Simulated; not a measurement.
# VS2: the cost of one run

Method: DFT PBE+D3(BJ), scalar-relativistic, plane waves, PAW.

2 further runs of the same task are left out: 1 that didn't finish, 1 set aside as unsound or not needed. Runs told in other sessions of the task aren't counted.

## (1) The structure to begin with

Symmetry: P6_3mc, No. 186, hexagonal system. The conventional cell has a = 3.133 Å, b = 3.133 Å, c = 11.471 Å, α = 90.00°, β = 90.00°, γ = 120.00°. Around V (site symmetry 3m) lie 6 S at 2.33 Å. S (site symmetry 3m) is surrounded by 3 V at 2.33 Å.

Coordinates:

```
V S
1.0
     3.13315    0.00000    0.00000
    -1.56657    2.71339    0.00000
     0.00000    0.00000   11.47105
V S
2 4
Direct
  0.66667 0.33333 0.11333
  0.33333 0.66667 0.61333
  0.33333 0.66667 0.98508
  0.00000 0.00000 0.24169
  0.66667 0.33333 0.48508
  0.00000 0.00000 0.74169
```

The cell was relaxed beforehand at this level, from a generated guess; it needn't be the stable form of this composition. At a tolerance of 0.05 Å it has space group P6_3mc (No. 186); it has 16.25 Å³/atom, an uncorrected energy of -0.91 eV/atom over the elements.

## (2) Bands, states and charges

input.yaml reads:

```yaml
crystal:
  lattice:
    - [3.1331473582, 0.0, 0.0]
    - [-1.5665736791, 2.713385206, 0.0]
    - [0.0, 0.0, 11.4710482467]
  atoms:
    - { symbol: V, position: [0.6666666667, 0.3333333333, 0.1133300776] }
    - { symbol: V, position: [0.3333333333, 0.6666666667, 0.6133300776] }
    - { symbol: S, position: [0.3333333333, 0.6666666667, 0.9850798199] }
    - { symbol: S, position: [0.0, 0.0, 0.2416910724] }
    - { symbol: S, position: [0.6666666667, 0.3333333333, 0.4850798199] }
    - { symbol: S, position: [0.0, 0.0, 0.7416910724] }
basis:
  ecutwfc: 420
kpoints:
  mp_grid: { grid: [12, 12, 4] }
  band_path:
    path:
      - [[0.0, 0.0, 0.0], [0.5, 0.0, 0.0], [0.33333333, 0.33333333, 0.0], [0.0, 0.0, 0.0], [0.0, 0.0, 0.5], [0.5, 0.0, 0.5], [0.33333333, 0.33333333, 0.5], [0.0, 0.0, 0.5]]
      - [[0.5, 0.0, 0.5], [0.5, 0.0, 0.0]]
      - [[0.33333333, 0.33333333, 0.5], [0.33333333, 0.33333333, 0.0]]
    npoints: 14
hamiltonian:
  xc: pbe
  dispersion: d3bj
scf:
  occupations: { method: gaussian, width: 0.1 }
  n_extra_bands: 15
output:
  forces: true
  stress: true
  eigenvalues: true
  populations: true
  dos: { projected: true, de: 0.02, nscf_kmesh: { grid: [15, 15, 5] } }
  bader: true
  write_density: true
  write_potential: true
  elf: true
  volumetric_format: npy
checkpoint:
  read: start.run
  write: ck
  compress: false
  write_wavefunctions: false
  write_every: 100000
```

Started as:

```bash
> dft run input.yaml --threads 1 --pin off --max-ram 2560MiB --backend cpu --events-out ev --progress --plain --runs-dir out
```

What time and memory should one allow on 1 thread of Intel Xeon at 2.50GHz (Skylake/Cascade Lake), shared host?

About 4.1 min, with a peak of 0.58 GiB.
